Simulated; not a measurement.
# LaSiO: from a guess to a relaxed structure

Where does this trial cell of LaSiO go when cell and atoms are let free?

Program: an electronic-structure code. Level of theory: DFT PBE, scalar-relativistic, plane waves, PAW. These are calculated values, not measurements.

## Step 1: Starting point

Symmetry: P3m1, No. 156, trigonal system. Conventional cell: a = 4.134 Å, b = 4.134 Å, c = 4.469 Å, α = 90.00°, β = 90.00°, γ = 120.00°. La (site symmetry 3m) has 6 Si at 3.12 to 3.42 Å and 6 O at 3.18 to 3.36 Å in its first shell of neighbours. Around Si (site symmetry 3m) lie 3 O at 2.41 Å and 6 La at 3.12 to 3.42 Å. O (site symmetry 3m) is surrounded by 3 Si at 2.41 Å and 6 La at 3.18 to 3.36 Å.

Structure file:

```xyz
3
Lattice="4.1340 0.0000 0.0000 -2.0670 3.5801 0.0000 0.0000 0.0000 4.4689" Properties=species:S:1:pos:R:3 pbc="T T T"
La    0.0000    0.0000    0.0301
Si    2.0670    1.1934    2.0454
O     0.0000    2.3868    2.3933
```

Recipe of the guess: species swapped into a database cell of BaInGe (P3m1, No. 156), with La on the Ba sites, O on the In sites and Si on the Ge sites. The dimensions are guesses.

## Step 2: Probe: one point on a coarse mesh

File input.yaml:

```yaml
crystal:
  lattice:
    - [4.13398307, 0.0, 0.0]
    - [-2.06699154, 3.58013436, 0.0]
    - [0.0, 0.0, 4.46886732]
  atoms:
    - { symbol: La, position: [0.0, 0.0, 0.006744] }
    - { symbol: Si, position: [0.66666667, 0.33333333, 0.457697] }
    - { symbol: O, position: [0.33333333, 0.66666667, 0.53556001] }
basis:
  ecutwfc: 420
kpoints:
  mp_grid: { grid: [6, 6, 4] }
hamiltonian:
  xc: pbe
scf:
  occupations: { method: gaussian, width: 0.1 }
  lower_state_search: "off"
output:
  forces: true
  stress: true
  eigenvalues: true
```

Run with:

```console
> dft run input.yaml --threads 1 --pin off --max-ram 2560MiB --backend cpu --events-out ev --progress --plain --runs-dir out
```

The program printed, cut to the lines that bear on the results:

```text
Warning: RAYON_NUM_THREADS=1 ignored (pool sized by the plan → 1); use --threads N
[...]
Pseudopotentials: kind: paw
Pseudopotential: La, paw, valence charge 11, recommended cutoff 420 eV (normal), La.paw
Pseudopotential: Si, paw, valence charge 4, recommended cutoff 420 eV (normal), Si.paw
Pseudopotential: O, paw, valence charge 6, recommended cutoff 420 eV (normal), O.paw
Functional definition: PBE
[...]
Crystal: 3 atoms, lattice volume = 66.140 Å³
Basis set: ecut = 420 eV, 1275 PW (Γ), exchange–correlation on 60×60×60 points (8 copies of the dense FFT grid, shifted against one another)
Bands: 15, of which v1, the nominal top of the filled ones, is band 11 counted from 1 (10 counted from 0)
Symmetry: 6 space group operations
[...]
SCF converged after 7 iterations
Free energy (F): -7452.827632 eV
[...]
E sigma→0 (E₀):  -7452.816562 eV
Entropy (-TS):   -0.022139 eV (-7.380 meV/atom)
Fermi energy:    9.238226 eV
[...]
--- Forces (eV/Å), atoms counted from 1 ---
  atom   1  La     0.00000000     0.00000000    -1.22091836
  atom   2  Si    -0.00000000    -0.00000000     1.64640766
  atom   3  O      0.00000000     0.00000000    -0.42551537
[...]
--- Stress (GPa, compression-positive) ---
       -9.511822      -0.000000       0.000000
       -0.000000      -9.511822       0.000000
        0.000000       0.000000     -10.833758
  P = ⅓ Tr σ = -9.9525 GPa (-99.525 kbar)
--- Band table (eV; the first three rows and the last of 24) ---
  k-point 0: bands = ["-24.0763", "-8.9673", "-7.7459", "-7.5487", "-7.5487", "2.2771", "4.9567", "4.9567", "5.6231", "8.0020", "9.4630", "9.4630", "10.2408", "10.4047", "10.5918"]
[...]
```

Wall time 4.6 s (1 thread of Intel Xeon at 2.50GHz (Skylake/Cascade Lake), shared host); peak memory 0.37 GiB.

From the probe: pressure -10.0 GPa, largest force 1.65 eV/Å, gap on this mesh none (metal). A cheap, loose relaxation comes first.

## Step 3: A loose first relaxation

input.yaml: that of step 2 with these lines changed.

```diff
@@ -22 +22,6 @@
   eigenvalues: true
+relax:
+  adjacent_minimum: "off"
+  f_tol: 0.04
+  max_steps: 70
+  cell: { stress_tol: 0.4 }
```

Run with:

```console
> dft run input.yaml --threads 1 --pin off --max-ram 2560MiB --backend cpu --events-out ev --progress --plain --runs-dir out
```

The program printed:

```text
Warning: RAYON_NUM_THREADS=1 ignored (pool sized by the plan → 1); use --threads N
Engine: dft, x86_64-unknown-linux-gnu
Pseudopotentials: kind: paw
Pseudopotential: La, paw, valence charge 11, recommended cutoff 420 eV (normal), La.paw
Pseudopotential: Si, paw, valence charge 4, recommended cutoff 420 eV (normal), Si.paw
Pseudopotential: O, paw, valence charge 6, recommended cutoff 420 eV (normal), O.paw
Functional definition: PBE
  parameter kappa = 0.804
  parameter beta = 0.06672455060314922
  exchange = pbe_x(kappa = kappa, mu = beta*pi^2/3)
  correlation = pbe_c(beta = beta)
Crystal: 3 atoms, lattice volume = 66.140 Å³
Basis set: ecut = 420 eV, 1275 PW (Γ), exchange–correlation on 60×60×60 points (8 copies of the dense FFT grid, shifted against one another)
Bands: 15, of which v1, the nominal top of the filled ones, is band 11 counted from 1 (10 counted from 0)
Symmetry: 6 space group operations
Space group: P3m1 (ITA 156), of the structure as read, at distance tolerance 4.0e-5 Å
k-points: 24 of 144 (time reversal used)
Non-local potential: La, projectors of the file, l = 0: 3, l = 1: 2, l = 2: 2, l = 3: 3
Non-local potential: Si, projectors of the file, l = 0: 2, l = 1: 2, l = 2: 2
Non-local potential: O, projectors of the file, l = 0: 2, l = 1: 2, l = 2: 1
PAW form: soft (Blöchl's): semilocal exchange-correlation on the pseudo side does not see the compensation charge
PAW one-centre angular grid: La, 590 points (default); XC on 64 Gauss nodes
PAW one-centre angular grid: Si, 110 points (default); XC on 64 Gauss nodes
PAW one-centre angular grid: O, 110 points (default); XC on 64 Gauss nodes
Initial density: superposition of atomic densities (neutral atoms: chi_scale 0, normalization atom), corrected by the library's trained network
Initial wavefunctions: pseudopotential atomic-orbital guess
Functional: x = pbe(κ = 0.804, μ = 0.2195149727645171), c = pbe(β = 0.06672455060314922)
SCF iter   1: F=—  HF=-7452.836760 eV  |F-HF|=—  |Δ(HF+E_count)|=         —  Δρ=8.82e-3  dr2=5.75e-2  ethr=1.77e-3  ⟨swp⟩=4.2  Hψ=1728  notcnv=0
preconditioner: auto → Kerker (q_TF=auto, 2.253 Å⁻¹)  [metal: Δε(μ)=0.060 eV  Ē_g=10.466 eV  σ=0.100 eV  W_gap=0.33  n_scr=20 (ndim 8)  ℏωp=19.9 eV  f_vac=0.000  D(μ)=4.07/eV (n_scr^D=40)]
SCF iter   2: F=—  HF=-7452.829039 eV  |F-HF|=—  |Δ(HF+E_count)|=   7.72e-3  Δρ=3.18e-3  dr2=8.55e-3  ethr=2.74e-4  ⟨swp⟩=1.0  Hψ=552  notcnv=0
SCF iter   3: F=—  HF=-7452.827847 eV  |F-HF|=—  |Δ(HF+E_count)|=   1.19e-3  Δρ=1.04e-3  dr2=1.41e-3  ethr=4.07e-5  ⟨swp⟩=2.3  Hψ=574  notcnv=0
SCF iter   4: F=—  HF=-7452.827626 eV  |F-HF|=—  |Δ(HF+E_count)|=   2.21e-4  Δρ=2.37e-4  dr2=5.43e-5  ethr=6.71e-6  ⟨swp⟩=2.7  Hψ=539  notcnv=0
SCF iter   5: F=—  HF=-7452.827631 eV  |F-HF|=—  |Δ(HF+E_count)|=   5.40e-6  Δρ=6.28e-5  dr2=3.57e-6  ethr=2.58e-7  ⟨swp⟩=2.6  Hψ=543  notcnv=0
SCF iter   6: F=—  HF=-7452.827632 eV  |F-HF|=—  |Δ(HF+E_count)|=   4.06e-7  Δρ=1.65e-5  dr2=2.07e-7  ethr=1.70e-8  ⟨swp⟩=2.3  Hψ=588  notcnv=0
SCF iter   7: F=-7452.827632 eV  HF=-7452.827632 eV  |F-HF|=2.97e-9  |Δ(HF+E_count)|=   6.31e-8  Δρ=3.86e-6  dr2=1.17e-8  ethr=4.76e-10  ⟨swp⟩=6.5  Hψ=1710  notcnv=0
SCF 1 converged in 7 iterations: F = -7452.827632 eV  dr2 = 1.17e-8
relax step   1: F+E_penalty+E_count = -7452.82763157 eV  Δ(F+E_penalty+E_count) = +0.000e0 eV  max|allowed force component| = 1.646e0 eV/Å  Δτ_max = 0.0000 Å  P = -9.952 GPa  Ω = 66.140 Å³  (7 SCF iters, dr2 threshold 1.00e-7 eV, accepted)
Crystal: 3 atoms, lattice volume = 59.039 Å³
Basis set: ecut = 420 eV, 1155 PW (Γ), exchange–correlation on 60×60×60 points (8 copies of the dense FFT grid, shifted against one another)
Initial density: handed on by an earlier stage of this run
Initial wavefunctions: those handed on with the density
iter 1 solved again at ethr=1.80e-3 eV; its pass at ethr=3.10e-3 eV (dr2=3.79e-1 eV) is discarded
SCF iter   1: F=—  HF=-7453.528330 eV  |F-HF|=—  |Δ(HF+E_count)|=         —  Δρ=1.87e-2  dr2=3.87e-1  ethr=1.80e-3  ⟨swp⟩=1.0  Hψ=3299  notcnv=0
preconditioner: auto → none  [metal: Δε(μ)=0.028 eV  Ē_g=10.734 eV  σ=0.100 eV  W_gap=0.16  n_scr=8 (ndim 8)  ℏωp=21.1 eV  f_vac=0.000  D(μ)=1.95/eV (n_scr^D=20)]
SCF iter   2: F=—  HF=-7453.446095 eV  |F-HF|=—  |Δ(HF+E_count)|=   8.22e-2  Δρ=7.03e-3  dr2=3.26e-2  ethr=1.80e-3  ⟨swp⟩=3.5  Hψ=728  notcnv=0
SCF iter   3: F=—  HF=-7453.439204 eV  |F-HF|=—  |Δ(HF+E_count)|=   6.89e-3  Δρ=2.53e-3  dr2=3.58e-3  ethr=1.55e-4  ⟨swp⟩=3.5  Hψ=874  notcnv=0  defer=3
SCF iter   4: F=—  HF=-7453.438864 eV  |F-HF|=—  |Δ(HF+E_count)|=   3.39e-4  Δρ=9.50e-4  dr2=6.42e-4  ethr=1.71e-5  ⟨swp⟩=2.9  Hψ=624  notcnv=0  defer=3
SCF iter   5: F=—  HF=-7453.438787 eV  |F-HF|=—  |Δ(HF+E_count)|=   7.78e-5  Δρ=2.18e-4  dr2=1.56e-5  ethr=3.06e-6  ⟨swp⟩=3.0  Hψ=579  notcnv=0  defer=3
SCF iter   6: F=—  HF=-7453.438790 eV  |F-HF|=—  |Δ(HF+E_count)|=   3.21e-6  Δρ=5.38e-5  dr2=1.30e-6  ethr=7.41e-8  ⟨swp⟩=2.6  Hψ=558  notcnv=0  defer=3
SCF iter   7: F=-7453.438791 eV  HF=-7453.438791 eV  |F-HF|=2.92e-9  |Δ(HF+E_count)|=   8.31e-7  Δρ=9.40e-6  dr2=5.87e-8  ethr=1.43e-9  ⟨swp⟩=7.2  Hψ=1990  notcnv=0
SCF 2 converged in 7 iterations: F = -7453.438791 eV  dr2 = 5.87e-8
relax step   2: F+E_penalty+E_count = -7453.43879064 eV  Δ(F+E_penalty+E_count) = -6.112e-1 eV  max|allowed force component| = 4.727e-1 eV/Å  Δτ_max = 0.1906 Å  P = -5.011 GPa  Ω = 59.039 Å³  energy of the carried Pulay correction = +8.991e-3 eV  (7 SCF iters, dr2 threshold 3.00e-7 eV, accepted)
Crystal: 3 atoms, lattice volume = 52.293 Å³
Basis set: ecut = 420 eV, 1009 PW (Γ), exchange–correlation on 60×60×60 points (8 copies of the dense FFT grid, shifted against one another)
iter 1 solved again at ethr=1.79e-3 eV; its pass at ethr=3.10e-3 eV (dr2=3.75e-1 eV) is discarded
SCF iter   1: F=—  HF=-7453.594100 eV  |F-HF|=—  |Δ(HF+E_count)|=         —  Δρ=1.87e-2  dr2=3.77e-1  ethr=1.79e-3  ⟨swp⟩=1.0  Hψ=3067  notcnv=0
preconditioner: auto → none  [metal: Δε(μ)=0.160 eV  Ē_g=11.151 eV  σ=0.100 eV  W_gap=0.50  n_scr=8 (ndim 8)  ℏωp=22.4 eV  f_vac=0.000  D(μ)=1.34/eV (n_scr^D=8)]
SCF iter   2: F=—  HF=-7453.520562 eV  |F-HF|=—  |Δ(HF+E_count)|=   7.35e-2  Δρ=6.68e-3  dr2=2.50e-2  ethr=1.79e-3  ⟨swp⟩=3.2  Hψ=648  notcnv=0
SCF iter   3: F=—  HF=-7453.514347 eV  |F-HF|=—  |Δ(HF+E_count)|=   6.21e-3  Δρ=1.89e-3  dr2=1.86e-3  ethr=1.19e-4  ⟨swp⟩=3.1  Hψ=871  notcnv=0  defer=3
SCF iter   4: F=—  HF=-7453.514002 eV  |F-HF|=—  |Δ(HF+E_count)|=   3.46e-4  Δρ=5.73e-4  dr2=1.25e-4  ethr=8.87e-6  ⟨swp⟩=2.5  Hψ=588  notcnv=0  defer=3
SCF iter   5: F=—  HF=-7453.513992 eV  |F-HF|=—  |Δ(HF+E_count)|=   1.02e-5  Δρ=1.29e-4  dr2=6.29e-6  ethr=5.95e-7  ⟨swp⟩=2.8  Hψ=601  notcnv=0  defer=3
SCF iter   6: F=—  HF=-7453.513994 eV  |F-HF|=—  |Δ(HF+E_count)|=   2.52e-6  Δρ=4.00e-5  dr2=8.19e-7  ethr=3.00e-8  ⟨swp⟩=2.0  Hψ=566  notcnv=0  defer=3
SCF iter   7: F=-7453.513994 eV  HF=-7453.513994 eV  |F-HF|=7.46e-11  |Δ(HF+E_count)|=   2.24e-7  Δρ=8.41e-6  dr2=3.58e-8  ethr=1.43e-9  ⟨swp⟩=6.8  Hψ=2006  notcnv=0
SCF 3 converged in 7 iterations: F = -7453.513994 eV  dr2 = 3.58e-8
relax step   3: F+E_penalty+E_count = -7453.51399437 eV  Δ(F+E_penalty+E_count) = -7.520e-2 eV  max|allowed force component| = 1.455e-1 eV/Å  Δτ_max = 0.0457 Å  P = +4.003 GPa  Ω = 52.293 Å³  energy of the carried Pulay correction = +1.854e-2 eV  (7 SCF iters, dr2 threshold 3.00e-7 eV, accepted)
[... 11 lines left out ...]
relax step   4: F+E_penalty+E_count = -7453.54174321 eV  Δ(F+E_penalty+E_count) = -2.775e-2 eV  max|allowed force component| = 6.808e-2 eV/Å  Δτ_max = 0.0105 Å  P = -0.301 GPa  Ω = 54.936 Å³  energy of the carried Pulay correction = +1.467e-2 eV  (6 SCF iters, dr2 threshold 3.00e-7 eV, accepted)
[... 11 lines left out ...]
relax step   5: F+E_penalty+E_count = -7453.54527666 eV  Δ(F+E_penalty+E_count) = -3.533e-3 eV  max|allowed force component| = 5.847e-2 eV/Å  Δτ_max = 0.0243 Å  P = -0.132 GPa  Ω = 54.904 Å³  energy of the carried Pulay correction = +1.471e-2 eV  (6 SCF iters, dr2 threshold 3.00e-7 eV, accepted)
[... 11 lines left out ...]
relax step   6: F+E_penalty+E_count = -7453.54174712 eV  Δ(F+E_penalty+E_count) = +3.530e-3 eV  max|allowed force component| = 2.098e-1 eV/Å  Δτ_max = 0.1620 Å  P = +1.000 GPa  Ω = 55.231 Å³  energy of the carried Pulay correction = +1.425e-2 eV  (7 SCF iters, dr2 threshold 2.14e-7 eV, rejected (line search))
[... 12 lines left out ...]
relax step   7: F+E_penalty+E_count = -7453.55002387 eV  Δ(F+E_penalty+E_count) = -4.747e-3 eV  max|allowed force component| = 6.976e-2 eV/Å  Δτ_max = 0.0613 Å  P = -0.106 GPa  Ω = 55.168 Å³  energy of the carried Pulay correction = +1.434e-2 eV  (8 SCF iters, accepted)
[... 10 lines left out ...]
relax step   8: F+E_penalty+E_count = -7453.55065923 eV  Δ(F+E_penalty+E_count) = -6.354e-4 eV  max|allowed force component| = 9.053e-3 eV/Å  Δτ_max = 0.0199 Å  P = +0.022 GPa  Ω = 55.231 Å³  energy of the carried Pulay correction = +1.425e-2 eV  (6 SCF iters, dr2 threshold 3.00e-7 eV, accepted)
Basis set: ecut = 420 eV, 1107 PW (Γ), exchange–correlation on 54×54×60 points (8 copies of the dense FFT grid, shifted against one another)
Initial wavefunctions: pseudopotential atomic-orbital guess (no wavefunctions were taken with the density)
iter 1 solved again at ethr=1.91e-7 eV; its pass at ethr=3.10e-3 eV (dr2=4.00e-5 eV) is discarded
SCF iter   1: F=—  HF=-7453.545175 eV  |F-HF|=—  |Δ(HF+E_count)|=         —  Δρ=4.75e-4  dr2=1.82e-5  ethr=1.91e-7  ⟨swp⟩=3.0  Hψ=2955  notcnv=0
preconditioner: auto → none  [insulator: Δε(μ)=0.162 eV  Ē_g=11.164 eV  σ=0.100 eV  W_gap=0.54  n_scr=8 (ndim 8)  ℏωp=21.8 eV  f_vac=0.000  D(μ)=1.37/eV (n_scr^D=8)  ε∞_Penn≈4.8]
SCF iter   2: F=—  HF=-7453.545210 eV  |F-HF|=—  |Δ(HF+E_count)|=   3.45e-5  Δρ=2.15e-4  dr2=3.25e-6  ethr=8.69e-8  ⟨swp⟩=2.0  Hψ=562  notcnv=0
SCF iter   3: F=—  HF=-7453.545220 eV  |F-HF|=—  |Δ(HF+E_count)|=   9.95e-6  Δρ=4.77e-5  dr2=4.44e-7  ethr=1.55e-8  ⟨swp⟩=2.0  Hψ=584  notcnv=0
SCF iter   4: F=—  HF=-7453.545220 eV  |F-HF|=—  |Δ(HF+E_count)|=   5.49e-7  Δρ=9.03e-6  dr2=5.93e-8  ethr=2.11e-9  ⟨swp⟩=2.0  Hψ=591  notcnv=0
SCF iter   5: F=—  HF=-7453.545220 eV  |F-HF|=—  |Δ(HF+E_count)|=   6.94e-9  Δρ=2.98e-6  dr2=2.04e-9  ethr=2.82e-10  ⟨swp⟩=2.1  Hψ=515  notcnv=0
SCF iter   6: F=-7453.545220 eV  HF=-7453.545220 eV  |F-HF|=3.00e-11  |Δ(HF+E_count)|=   2.01e-9  Δρ=4.31e-7  dr2=4.79e-11  ethr=9.14e-12  ⟨swp⟩=4.0  Hψ=1224  notcnv=0
SCF 9 converged in 6 iterations: F = -7453.545220 eV  dr2 = 4.79e-11
relax step   9: F+E_penalty+E_count = -7453.54522036 eV  Δ(F+E_penalty+E_count) = +5.439e-3 eV  max|allowed force component| = 8.786e-3 eV/Å  Δτ_max = 0.0000 Å  P = -0.182 GPa  Ω = 55.231 Å³  stress off target by 2.05e-1 GPa  SCF on the basis re-selected at this cell (its energy is not comparable with the rows above)  (6 SCF iters)
basis re-selected at this cell: Δ(F+E_penalty+E_count) = +5.439e-3 eV, ΔP = -0.204 GPa vs the last step (what re-selecting the basis moved, of the pressure what is left beyond the Pulay correction that the steps carried, after the strain that the cell walked since its last selection, with what the two solves' SCF thresholds leave and, on support functions, any second-order correction that the steps lacked; it is no measure of the basis error at this ecutwfc). The dense FFT grid was sized anew with the basis: this SCF ran on 27×27×30 points, the steps before it on 30×30×30, so part of this shift can come from that change (see relax.cell in the input reference). This SCF's stress stands 2.05e-1 GPa from its target on what of the cell is left free (relax.cell.stress_tol is 4.00e-1 GPa) and its largest allowed force component is 8.79e-3 eV/Å (relax.f_tol is 4.00e-2 eV/Å): within both
SCF converged after 6 iterations
Free energy (F): -7453.545220 eV
Harris-Foulkes:  -7453.545220 eV  (|F-HF|=3.00e-11)
Internal energy: -7453.538363 eV  (E = F + TS)
E sigma→0 (E₀):  -7453.541791 eV
Entropy (-TS):   -0.006858 eV (-2.286 meV/atom)
Fermi energy:    11.669738 eV
--- Per-component energies (eV) ---
  E_band       = -7.335082
  E_kinetic    = 405.733301
  E_local      = -652.752837  (includes V_loc(G=0)·N_el)
  E_nonlocal   = 169.785097
  E_hartree    = 229.664169
  E_xc         = -268.977564
  E_vxc        = -289.321760  (∫ρ·V_xc dr)
  E_paw        = -6085.810637  (= ΣΔE_a)
  E_vpaw       = -100.109551  (= ΣTr[D̂ρ^β])
  E_aug_tail   = 0.002289  (compensation charges beyond the density's cutoff)
  E_ewald      = -1251.182180
  E_smearing   = -0.006858  (= −TS)
  E_closure    = 0.000000  (closes the sum)
  Σ components = -7453.545220   (vs F -7453.545220, Δ=0.00e0)
--- Forces (eV/Å), atoms counted from 1 ---
  atom   1  La    -0.00000000    -0.00000000     0.00380240
  atom   2  Si     0.00000000    -0.00000000    -0.00878464
  atom   3  O     -0.00000000    -0.00000000     0.00498556
  max |Σ_I F_I| component: 3.32e-6 eV/Å
--- Stress (GPa, compression-positive) ---
       -0.205087       0.000000      -0.000000
       -0.000000      -0.205087       0.000000
       -0.000000       0.000000      -0.136576
  P = ⅓ Tr σ = -0.1822 GPa (-1.822 kbar)
--- Band table (eV; the first three rows and the last of 24) ---
  k-point 0: bands = ["-21.2431", "-7.8422", "-4.9369", "-4.5547", "-4.5547", "4.6790", "6.1986", "6.1986", "7.1137", "10.5926", "12.2119", "12.2119", "12.3682", "13.4003", "13.4055"]
  k-point 1: bands = ["-21.2340", "-8.0052", "-4.8119", "-4.5413", "-4.5413", "4.9324", "6.2311", "6.2311", "6.9621", "10.6637", "11.9505", "11.9505", "12.2486", "13.1873", "13.1873"]
  k-point 2: bands = ["-21.2249", "-8.1549", "-4.6995", "-4.5278", "-4.5278", "5.1706", "6.2624", "6.2624", "6.8929", "10.2948", "11.7492", "11.7492", "12.8325", "12.8325", "12.9843"]
  k-point 23: bands = ["-21.0989", "-7.6466", "-5.2503", "-5.1431", "-5.0634", "2.6389", "5.6603", "7.0404", "9.5802", "10.4120", "11.0093", "13.0312", "13.3567", "13.3923", "13.5215"]
--- Relaxed structure (8 steps of the walk, 7 accepted, 1 SCFs on fresh bases) ---
  F+E_penalty+E_count = -7453.54522036 eV   max|allowed force component| = 8.786e-3 eV/Å   (the final SCF, on the basis selected at the relaxed cell)
  cell:  # Å, volume = 55.2310 Å³
    - [3.8258463764012953, 2.6715801688661096e-9, 5.512459147866548e-33]
    - [-1.9129231905143036, 3.313280151604373, -5.029529415821084e-33]
    - [5.959010504148464e-33, -2.8376240495945065e-33, 4.357099464909708]
  atoms:
    - { symbol: La, position: [-2.4869943933313034e-33, 1.279123343847622e-33, -0.03973752723633802] }
    - { symbol: Si, position: [0.6666666666666666, 0.3333333333333333, 0.48516805866891827] }
    - { symbol: O, position: [0.3333333333333333, 0.6666666666666666, 0.5545704785674199] }
```

It took 62 s on 1 thread of Intel Xeon at 2.50GHz (Skylake/Cascade Lake), shared host; peak memory 0.39 GiB.

The steps of the relaxation:

```
step  energy from step 1 (eV/cell)  largest force component (eV/Å)  pressure (GPa)  volume (Å³)
   1                        0.0000                          1.6464           -9.95        66.14
   2                       -0.6112                          0.4727           -5.01        59.04
   3                       -0.6864                          0.1455            4.00        52.29
   4                       -0.7141                          0.0681           -0.30        54.94
   5                       -0.7176                          0.0585           -0.13        54.90
   6                       -0.7141                          0.2098            1.00        55.23
   7                       -0.7224                          0.0698           -0.11        55.17
   8                       -0.7230                          0.0091            0.02        55.23
   9                       -0.7176                          0.0088           -0.18        55.23
```

Step 1 is the start. Step 9 repeats the geometry before it on a plane-wave basis chosen anew for that cell, so its energy need not be comparable with the rows above. Step 6 was tried and not accepted.

|  | before | after | change |
| --- | --- | --- | --- |
| a (Å) | 4.134 | 3.826 | -7.5 % |
| b (Å) | 4.134 | 3.826 | -7.5 % |
| c (Å) | 4.469 | 4.357 | -2.5 % |
| volume (Å³/atom) | 22.05 | 18.41 | -16.5 % |
| shortest distance (Å) | 2.412 | 2.229 | -7.6 % |
| space group (0.01 Å) | P3m1 | P3m1 | same |

Forces and stress were held to the start's 6 operations: a distortion of lower symmetry was not tested.

(Continued in part 2 of 2.)
